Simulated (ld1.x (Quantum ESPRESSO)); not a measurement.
**Changing the settings of a TM potential for Fe**

Aim: generate and test one potential in full, then change one design choice at a time and see what happens to hardness, ghosts and transferability.

Method: ld1.x (Quantum ESPRESSO) 7.5, LDA (PZ), scalar-relativistic.

## 1. The atom and the settings

The settings as typed:

* element: iron (Fe, Z = 26)
* type: norm-conserving Troullier–Martins (Kleinman–Bylander form)
* frozen core: [Ar]
* valence charge: 8
* reference configuration: 3d5 4s0 4p0 (charge +3)
* partial waves: 4s (bound, empty): rc 2.10 bohr; 4p (bound, empty): rc 1.75 bohr; 3d (bound): rc 1.30 bohr
* local potential: all-electron potential smoothed inside 1.25 bohr (lloc = -1)
* core correction: not asked for

An earlier all-electron run gives the scale for the radii.

All-electron outer shells of the reference configuration (LDA (PZ), scalar-relativistic, ld1.x):

| shell | level (eV) | outermost node (bohr) | outermost maximum (bohr) |
| --- | --- | --- | --- |
| 3p | -96.90 | 0.30 | 0.71 |
| 3d | -43.51 | – | 0.69 |
| 4s | -31.33 | 0.98 | 2.00 |
| 4p | -24.05 | 1.05 | 2.26 |
| 4f | -8.46 | – | 4.45 |

## 2. Generation of the first potential

File Fe.in:

```
 &input
   title='Fe', zed=26., rel=1, dft='PZ', iswitch=3,
   config='[Ar] 3d5 4s0 4p0',
   nld=3, rlderiv=2.30, eminld=-5.0, emaxld=5.0, deld=0.02
 /
 &inputp
   pseudotype=2, tm=.true., lloc=-1, rcloc=1.25,
   nlcc=.false.,
   file_pseudopw='Fe.UPF', file_wfcaegen='ae.wfc', file_wfcncgen='nc.wfc', file_beta='beta', file_chi='chi'
 /
3
4S  1  0   0.00   0.00  2.10  2.10  0.0
4P  2  1   0.00   0.00  1.75  1.75  0.0
3D  3  2   5.00   0.00  1.30  1.30  0.0
 &test
   configts(1)='3d5 4s0 4p0'
 /
```

Started as:

```
$ ld1.x < Fe.in > Fe.out
```

What the program wrote to Fe.out (without the banner and most projector matrices):

```text
     Program LD1 v.7.5
     --------------------------- All-electron run ----------------------------

     Fe
     scalar relativistic calculation

     atomic number is 26.00
     dft =PZ   lsd =0 sic =0 latt =0  beta=0.20 tr2=1.0E-14
     Exchange-correlation= PZ
                           (   1   1   0   0   0   0   0)
     mesh =1191 r(mesh) = 101.18024 a.u. xmin = -7.00 dx = 0.01250
     1 Ry =  13.60569312 eV, c = 137.03599908

     n l     nl                  e(Ry)          e(Ha)          e(eV)
     1 0     1S 1( 2.00)      -516.0639      -258.0320     -7021.4077
     2 0     2S 1( 2.00)       -62.9271       -31.4635      -856.1666
     2 1     2P 1( 6.00)       -54.1133       -27.0566      -736.2486
     3 0     3S 1( 2.00)        -9.6070        -4.8035      -130.7094
     3 1     3P 1( 6.00)        -7.1218        -3.5609       -96.8974
     3 2     3D 1( 5.00)        -3.1981        -1.5990       -43.5119
     4 0     4S 1( 0.00)        -2.3030        -1.1515       -31.3340
     4 1     4P 1( 0.00)        -1.7677        -0.8839       -24.0514

     final scf error:  5.0E-15 reached in  38 iterations

     Etot =   -2535.960388 Ry,   -1267.980194 Ha,  -34503.498805 eV

     Ekin =    2565.297513 Ry,    1282.648757 Ha,   34902.650736 eV
     Encl =   -6006.026377 Ry,   -3003.013189 Ha,  -81716.151779 eV
     Eh   =    1009.211906 Ry,     504.605953 Ha,   13731.027487 eV
     Exc  =    -104.443429 Ry,     -52.221715 Ha,   -1421.025248 eV

     normalization and overlap integrals

     s(1S/1S) =  1.000000  <r> =   0.0586  <r2> =    0.0046  r(max) =   0.0385
     s(2S/2S) =  1.000000  <r> =   0.2675  <r2> =    0.0845  r(max) =   0.2241
     s(2P/2P) =  1.000000  <r> =   0.2358  <r2> =    0.0683  r(max) =   0.1790
     s(3S/3S) =  1.000000  <r> =   0.8059  <r2> =    0.7488  r(max) =   0.6990
     s(3P/3P) =  1.000000  <r> =   0.8459  <r2> =    0.8411  r(max) =   0.7078
     s(3D/3D) =  1.000000  <r> =   0.9881  <r2> =    1.2289  r(max) =   0.6903
     s(4S/4S) =  1.000000  <r> =   2.2382  <r2> =    5.6500  r(max) =   1.9975
     s(4P/4P) =  1.000000  <r> =   2.5585  <r2> =    7.4178  r(max) =   2.2635

     ------------------------ End of All-electron run ------------------------

     --------------------- Generating NC pseudopotential ---------------------

      Generating local potential from pseudized AE potential:
      Matching radius rcloc =   1.2500

      Local pseudo, rcloc= 1.242 Estimated cut-off energy=    15.09 Ry

      Wfc   4S  rcut= 2.100  Using Troullier-Martins method

      Wfc   4P  rcut= 1.763  Using Troullier-Martins method

      Wfc   3D  rcut= 1.306  Using Troullier-Martins method

     ------------------- End of pseudopotential generation -------------------

     [... the all-electron block is printed once more ...]


     Computing logarithmic derivative in   2.30637
     Computing logarithmic derivative in   2.30637
     Computing the partial wave expansion
     R is outside the sphere for l=    0 j= 0.00
     R is outside the sphere for l=    1 j= 0.00
     R is outside the sphere for l=    2 j= 0.00

     ---------------------- Testing the pseudopotential ----------------------

     Fe
     scalar relativistic calculation

     atomic number is 26.00   valence charge is  8.00
     dft =PZ   lsd =0 sic =0 latt =0  beta=0.20 tr2=1.0E-14
     mesh =1191 r(mesh) = 101.18024 xmin = -7.00 dx = 0.01250

     n l     nl             e AE (Ry)        e PS (Ry)    De AE-PS (Ry)
     3 2     3D   1( 5.00)       -3.19807       -3.19808        0.00001
     1 0     4S   1( 0.00)       -2.30301       -2.30301        0.00000
     2 1     4P   1( 0.00)       -1.76774       -1.76773       -0.00001

     eps = 2.0E-16  iter =  4

     Etot =   -2535.960388 Ry,   -1267.980194 Ha,  -34503.498805 eV
     Etotps =   -36.914286 Ry,     -18.457143 Ha,    -502.244449 eV

     Ekin =      67.948441 Ry,      33.974221 Ha,     924.485639 eV
     Encl =     -96.300804 Ry,     -48.150402 Ha,   -1310.239186 eV
     Ehrt =      22.791496 Ry,      11.395748 Ha,     310.094105 eV
     Ecxc =      -5.989940 Ry,      -2.994970 Ha,     -81.497282 eV
     Epseu=     -25.363480 Ry,     -12.681740 Ha,    -345.087725 eV

     ---------------------- End of pseudopotential test ----------------------
```

Wall time 2.7 s (1 thread, shared host). (Generation and the later configuration tests together.)

All-electron and pseudo partial waves u(r) = r·R(r), from the program's wave files:

| r (bohr) | 4s AE | 4s PS |
| --- | --- | --- |
| 0.105 | 0.1134 | 0.0181 |
| 0.210 | 0.2246 | 0.0370 |
| 0.315 | 0.0080 | 0.0577 |
| 0.420 | -0.2330 | 0.0810 |
| 0.525 | -0.3697 | 0.1081 |
| 0.630 | -0.3892 | 0.1401 |
| 0.735 | -0.3205 | 0.1779 |
| 0.840 | -0.1981 | 0.2225 |
| 0.945 | -0.0504 | 0.2746 |
| 1.050 | 0.1028 | 0.3338 |
| 1.155 | 0.2485 | 0.3993 |
| 1.260 | 0.3795 | 0.4687 |
| 1.365 | 0.4916 | 0.5386 |
| 1.470 | 0.5836 | 0.6049 |
| 1.575 | 0.6555 | 0.6634 |
| 1.680 | 0.7083 | 0.7105 |
| 1.785 | 0.7438 | 0.7442 |
| 1.890 | 0.7638 | 0.7639 |
| 1.995 | 0.7707 | 0.7707 |
| 2.100 | 0.7664 | 0.7664 |
| 2.205 | 0.7528 | 0.7528 |
| 2.310 | 0.7318 | 0.7318 |
| 2.415 | 0.7051 | 0.7051 |
| 2.520 | 0.6741 | 0.6741 |
| 2.625 | 0.6400 | 0.6400 |
| 2.730 | 0.6040 | 0.6040 |

## 3. Testing the new file in other configurations

File Fe.test.in:

```
 &input
   title='Fe', zed=26., rel=1, dft='PZ', iswitch=2,
   config='[Ar] 3d5 4s0 4p0'
 /
 &test
   file_pseudo='Fe.UPF', nconf=10,
   configts(1)='3d5 4s0 4p0',
   configts(2)='3d6 4s2 4p0',
   configts(3)='3d6 4s1 4p0',
   configts(4)='3d6 4s0 4p0',
   configts(5)='3d7 4s0 4p0',
   configts(6)='3d6 4s0 4p1',
   configts(7)='3d6.5 4s1.5 4p0',
   configts(8)='3d7 4s1 4p0',
   configts(9)='3d5 4s0 4p0', lsdts(9)=1,
   configts(10)='3d6 4s2 4p0', lsdts(10)=1
 /
```

Started as:

```
$ ld1.x < Fe.test.in > Fe.test.out
```

Fe.test.out, the pseudopotential blocks:

```text
     ---------------------- Testing the pseudopotential ----------------------

     Fe
     scalar relativistic calculation

     atomic number is 26.00   valence charge is  8.00
     dft =PZ   lsd =0 sic =0 latt =0  beta=0.20 tr2=1.0E-14
     mesh =1191 r(mesh) = 101.18024 xmin = -7.00 dx = 0.01250

     n l     nl             e AE (Ry)        e PS (Ry)    De AE-PS (Ry)
     3 2     3D   1( 5.00)       -3.19807       -3.19808        0.00001
     1 0     4S   1( 0.00)       -2.30301       -2.30301        0.00000
     2 1     4P   1( 0.00)       -1.76774       -1.76773       -0.00001

     eps = 2.6E-15  iter =  4

     Etot =   -2535.960388 Ry,   -1267.980194 Ha,  -34503.498805 eV
     Etotps =   -36.914286 Ry,     -18.457143 Ha,    -502.244448 eV

     Ekin =      67.948441 Ry,      33.974220 Ha,     924.485633 eV
     Encl =     -96.300804 Ry,     -48.150402 Ha,   -1310.239181 eV
     Ehrt =      22.791496 Ry,      11.395748 Ha,     310.094103 eV
     Ecxc =      -5.989940 Ry,      -2.994970 Ha,     -81.497282 eV
     Epseu=     -25.363480 Ry,     -12.681740 Ha,    -345.087721 eV

     ---------------------- End of pseudopotential test ----------------------

     ---------------------- Testing the pseudopotential ----------------------

     Fe
     [...]
     n l     nl             e AE (Ry)        e PS (Ry)    De AE-PS (Ry)
     3 2     3D   1( 6.00)       -0.56965       -0.56177       -0.00788  !
     1 0     4S   1( 2.00)       -0.40342       -0.41147        0.00805  !
     2 1     4P   1( 0.00)       -0.10550       -0.11409        0.00859  !

     eps = 8.5E-15  iter = 12

     Etot =   -2540.370445 Ry,   -1270.185223 Ha,  -34563.500698 eV
     Etotps =   -41.340021 Ry,     -20.670011 Ha,    -562.459642 eV
     dEtot_ae =      -4.410058 Ry
     dEtot_ps =      -4.425735 Ry,   Delta E=       0.015677 Ry

     [...]
     ---------------------- End of pseudopotential test ----------------------

     ---------------------- Testing the pseudopotential ----------------------

     Fe
     [...]
     n l     nl             e AE (Ry)        e PS (Ry)    De AE-PS (Ry)
     3 2     3D   1( 6.00)       -1.19594       -1.18771       -0.00823  !
     1 0     4S   1( 1.00)       -0.92859       -0.94147        0.01289  !
     2 1     4P   1( 0.00)       -0.55469       -0.57094        0.01625  !

     eps = 5.2E-17  iter =  9

     Etot =   -2539.710356 Ry,   -1269.855178 Ha,  -34554.519721 eV
     Etotps =   -40.669254 Ry,     -20.334627 Ha,    -553.333395 eV
     dEtot_ae =      -3.749968 Ry
     dEtot_ps =      -3.754968 Ry,   Delta E=       0.005000 Ry

     [...]
     ---------------------- End of pseudopotential test ----------------------

     ---------------------- Testing the pseudopotential ----------------------

     Fe
     [...]
     n l     nl             e AE (Ry)        e PS (Ry)    De AE-PS (Ry)
     3 2     3D   1( 6.00)       -1.91334       -1.89874       -0.01460  !
     1 0     4S   1( 0.00)       -1.49677       -1.51193        0.01516  !
     2 1     4P   1( 0.00)       -1.05270       -1.07212        0.01943  !

     eps = 3.5E-15  iter =  9

     Etot =   -2538.498203 Ry,   -1269.249101 Ha,  -34538.027538 eV
     Etotps =   -39.442691 Ry,     -19.721346 Ha,    -536.645154 eV
     dEtot_ae =      -2.537815 Ry
     dEtot_ps =      -2.528405 Ry,   Delta E=      -0.009410 Ry

     [...]
     ---------------------- End of pseudopotential test ----------------------

     ---------------------- Testing the pseudopotential ----------------------

     Fe
     [...]
     n l     nl             e AE (Ry)        e PS (Ry)    De AE-PS (Ry)
     3 2     3D   1( 7.00)       -0.86763       -0.86060       -0.00703  !
     1 0     4S   1( 0.00)       -0.81037       -0.83258        0.02221  !
     2 1     4P   1( 0.00)       -0.46767       -0.49354        0.02587  !

     eps = 4.0E-15  iter = 10

     Etot =   -2539.866303 Ry,   -1269.933151 Ha,  -34556.641492 eV
     Etotps =   -40.798733 Ry,     -20.399366 Ha,    -555.095035 eV
     dEtot_ae =      -3.905915 Ry
     dEtot_ps =      -3.884447 Ry,   Delta E=      -0.021469 Ry

     [...]
     ---------------------- End of pseudopotential test ----------------------

     ---------------------- Testing the pseudopotential ----------------------

     Fe
     [...]
     n l     nl             e AE (Ry)        e PS (Ry)    De AE-PS (Ry)
     3 2     3D   1( 6.00)       -1.29869       -1.29053       -0.00816  !
     1 0     4S   1( 0.00)       -0.99313       -1.00487        0.01174  !
     2 1     4P   1( 1.00)       -0.61148       -0.62620        0.01472  !

     eps = 8.9E-15  iter =  9

     Etot =   -2539.333036 Ry,   -1269.666518 Ha,  -34549.386018 eV
     Etotps =   -40.295042 Ry,     -20.147521 Ha,    -548.241978 eV
     dEtot_ae =      -3.372648 Ry
     dEtot_ps =      -3.380756 Ry,   Delta E=       0.008108 Ry

     [...]
     ---------------------- End of pseudopotential test ----------------------

     ---------------------- Testing the pseudopotential ----------------------

     Fe
     [...]
     n l     nl             e AE (Ry)        e PS (Ry)    De AE-PS (Ry)
     3 2     3D   1( 6.50)       -0.42116       -0.41150       -0.00966  !
     1 0     4S   1( 1.50)       -0.36387       -0.37418        0.01031  !
     2 1     4P   1( 0.00)       -0.08699       -0.09653        0.00955  !

     eps = 3.4E-17  iter = 12

     Etot =   -2540.425478 Ry,   -1270.212739 Ha,  -34564.249460 eV
     Etotps =   -41.385839 Ry,     -20.692920 Ha,    -563.083026 eV
     dEtot_ae =      -4.465091 Ry
     dEtot_ps =      -4.471553 Ry,   Delta E=       0.006462 Ry

     [...]
     ---------------------- End of pseudopotential test ----------------------

     ---------------------- Testing the pseudopotential ----------------------

     Fe
     [...]
     n l     nl             e AE (Ry)        e PS (Ry)    De AE-PS (Ry)
     3 2     3D   1( 7.00)       -0.29864       -0.29180       -0.00684  !
     1 0     4S   1( 1.00)       -0.32898       -0.34230        0.01333  !
     2 1     4P   1( 0.00)       -0.07088       -0.08158        0.01069  !

     eps = 1.1E-15  iter = 15

     Etot =   -2540.431354 Ry,   -1270.215677 Ha,  -34564.329409 eV
     Etotps =   -41.381537 Ry,     -20.690769 Ha,    -563.024494 eV
     dEtot_ae =      -4.470967 Ry
     dEtot_ps =      -4.467251 Ry,   Delta E=      -0.003716 Ry

     [...]
     ---------------------- End of pseudopotential test ----------------------

     ---------------------- Testing the pseudopotential ----------------------

     Fe
     [...]
     n l     nl             e AE (Ry)        e PS (Ry)    De AE-PS (Ry)
     3 2     3D   1( 5.00)       -3.32972       -3.41532        0.08560  !
     1 0     4S   1( 0.00)       -2.34975       -2.34915       -0.00060
     2 1     4P   1( 0.00)       -1.80239       -1.80433        0.00194
     3 2     3D   2( 0.00)       -2.95005       -2.06967       -0.88038  !
     1 0     4S   2( 0.00)       -2.20314       -2.04214       -0.16099  !
     2 1     4P   2( 0.00)       -1.68823       -1.59284       -0.09539  !

     eps = 2.2E-15  iter = 10

     Etot =   -2536.430383 Ry,   -1268.215191 Ha,  -34509.893414 eV
     Etotps =   -38.039960 Ry,     -19.019980 Ha,    -517.560028 eV
     dEtot_ae =      -0.469995 Ry
     dEtot_ps =      -1.125674 Ry,   Delta E=       0.655679 Ry

     [...]
     ---------------------- End of pseudopotential test ----------------------

     ---------------------- Testing the pseudopotential ----------------------

     Fe
     [...]
     n l     nl             e AE (Ry)        e PS (Ry)    De AE-PS (Ry)
     3 2     3D   1( 5.00)       -0.66212       -0.75617        0.09405  !
     1 0     4S   1( 1.00)       -0.42649       -0.44266        0.01617  !
     2 1     4P   1( 0.00)       -0.11516       -0.12663        0.01146  !
     3 2     3D   2( 1.00)       -0.41365       -0.20969       -0.20396  !
     1 0     4S   2( 1.00)       -0.37314       -0.38229        0.00915  !
     2 1     4P   2( 0.00)       -0.09551       -0.11074        0.01524  !

     eps = 3.0E-15  iter = 32

     Etot =   -2540.619508 Ry,   -1270.309754 Ha,  -34566.889373 eV
     Etotps =   -41.870745 Ry,     -20.935373 Ha,    -569.680513 eV
     dEtot_ae =      -4.659121 Ry
     dEtot_ps =      -4.956459 Ry,   Delta E=       0.297339 Ry

     [...]
     ---------------------- End of pseudopotential test ----------------------
```

Excitation and ionisation energies from 3d5 4s0 4p0, with the error of the potential. Spin-polarised rows fill open shells by Hund's rule and count from the unpolarised reference. The frozen-core shift comes from a second all-electron run, not shown, with the core orbitals held at their reference shape; it is that run's ΔE less the relaxed one.

```csv
valence configuration,charge,ΔE all-electron (eV),error AE − PS (meV),frozen-core shift (meV)
3d6 4s2 4p0,0,-60.002,+213,+253
3d6 4s1 4p0,+1,-51.021,+68,+268
3d6 4s0 4p0,+2,-34.529,-128,+269
3d7 4s0 4p0,+1,-53.143,-292,+659
3d6 4s0 4p1,+1,-45.887,+110,+262
3d6.5 4s1.5 4p0,0,-60.751,+88,+414
3d7 4s1 4p0,0,-60.831,-51,+565
3d5 4s0 4p0 (spin-polarised),+3,-6.395,+8921,+30
3d6 4s2 4p0 (spin-polarised),0,-63.391,+4046,+313
```

## 4. Does it scatter like the atom?

Taken from the files of the generation run. The phase is arctan(r·u′/u) with u = r·R, unwrapped, with energies in Ry. A pole is an energy at which the radial function vanishes at the test radius. The pseudo phase is shifted by a multiple of π to meet the all-electron one at the reference energy. Levels narrower than the energy grid can be missing from the poles. The last column is the largest difference on the grid between −1 and +1 Ry.

| channel | radius (bohr) | reference (Ry) | poles AE | poles PS | window around the reference with phases within 0.05 rad (Ry) | largest difference near zero (rad) |
| --- | --- | --- | --- | --- | --- | --- |
| s | 2.31 | -2.30 | 0.12 | 0.01 | below 1.9 | 0.022 |
| p | 2.31 | -1.77 | 1.26 | -0.93, 2.37 | below -1.4 | 3.060 |
| d | 2.31 | -3.20 | -3.05, 3.07 | -3.05, 3.33 | below -0.5 | 0.092 |

Phases (rad) along the scan:

| E (Ry) | p AE | p PS | d AE | d PS |
| --- | --- | --- | --- | --- |
| -5.00 | 1.301 | 1.286 | 1.315 | 1.315 |
| -4.48 | 1.267 | 1.251 | 1.280 | 1.280 |
| -3.96 | 1.220 | 1.203 | 1.211 | 1.212 |
| -3.44 | 1.149 | 1.129 | 0.801 | 0.802 |
| -2.92 | 1.026 | 1.004 | -1.679 | -1.678 |
| -2.40 | 0.776 | 0.754 | -1.834 | -1.833 |
| -1.88 | 0.163 | 0.161 | -1.933 | -1.930 |
| -1.36 | -0.721 | -0.777 | -2.062 | -2.055 |
| -0.84 | -1.163 | -2.216 | -2.305 | -2.284 |
| -0.32 | -1.353 | -4.301 | -2.884 | -2.816 |
| 0.20 | -1.455 | -4.485 | -3.785 | -3.703 |
| 0.72 | -1.521 | -4.575 | -4.262 | -4.217 |
| 1.24 | -1.569 | -4.632 | -4.465 | -4.437 |
| 1.76 | -1.609 | -4.674 | -4.572 | -4.551 |
| 2.28 | -1.645 | -4.707 | -4.641 | -4.622 |
| 2.80 | -1.681 | -4.736 | -4.690 | -4.672 |
| 3.32 | -1.722 | -4.762 | -4.731 | -4.712 |
| 3.84 | -1.771 | -4.787 | -4.768 | -4.746 |
| 4.36 | -1.840 | -4.814 | -4.805 | -4.779 |
| 4.88 | -1.950 | -4.843 | -4.845 | -4.811 |

## 5. Plane-wave convergence, by spherical Bessel functions

This step uses the generator's waves and projectors in a separate script. Basis: spherical Bessel functions vanishing at 20 bohr, q² up to the cutoff; potential fixed at the reference.

All-electron valence levels (Ry): 4s -2.3030, 4p -1.7677, 3d -3.1981. The lowest levels of each channel (Ry) by cutoff; the last column sums, over occupied levels, occupation times the distance from the level at 400 Ry. A positive value at high cutoff is not a bound level.

| cutoff (Ry) | s #1 | s #2 | p #1 | d #1 | f #1 | Σ f·Δε (mRy) |
| --- | --- | --- | --- | --- | --- | --- |
| 8 | -2.2909 | -1.7763 | -1.7344 | -1.4118 | -0.6169 | 8931.4 |
| 18 | -5.6257 | -2.2992 | -1.7503 | -1.6613 | -0.6203 | 7684.0 |
| 30 | -6.8780 | -2.3028 | -1.7611 | -1.8775 | -0.6208 | 6602.9 |
| 50 | -7.1960 | -2.3030 | -1.7673 | -2.4323 | -0.6209 | 3828.7 |
| 70 | -7.2149 | -2.3030 | -1.7674 | -2.9047 | -0.6209 | 1467.0 |
| 110 | -7.2169 | -2.3030 | -1.7676 | -3.1850 | -0.6209 | 65.5 |
| 140 | -7.2169 | -2.3030 | -1.7677 | -3.1976 | -0.6209 | 2.2 |
| 160 | -7.2169 | -2.3030 | -1.7677 | -3.1978 | -0.6209 | 1.3 |
| 200 | -7.2169 | -2.3030 | -1.7677 | -3.1979 | -0.6209 | 0.9 |
| 260 | -7.2169 | -2.3030 | -1.7677 | -3.1980 | -0.6209 | 0.2 |
| 400 | -7.2169 | -2.3030 | -1.7677 | -3.1981 | -0.6209 | 0.0 |

The sum stays within 10 mRy from 140 Ry and within 1 mRy from 200 Ry. The sum leaves out empty levels, which can need more. Ghost test: ghost state, bound below the all-electron valence or empty levels of the same l: s at -98.2 eV.

(Part 1 of 2 ends here.)
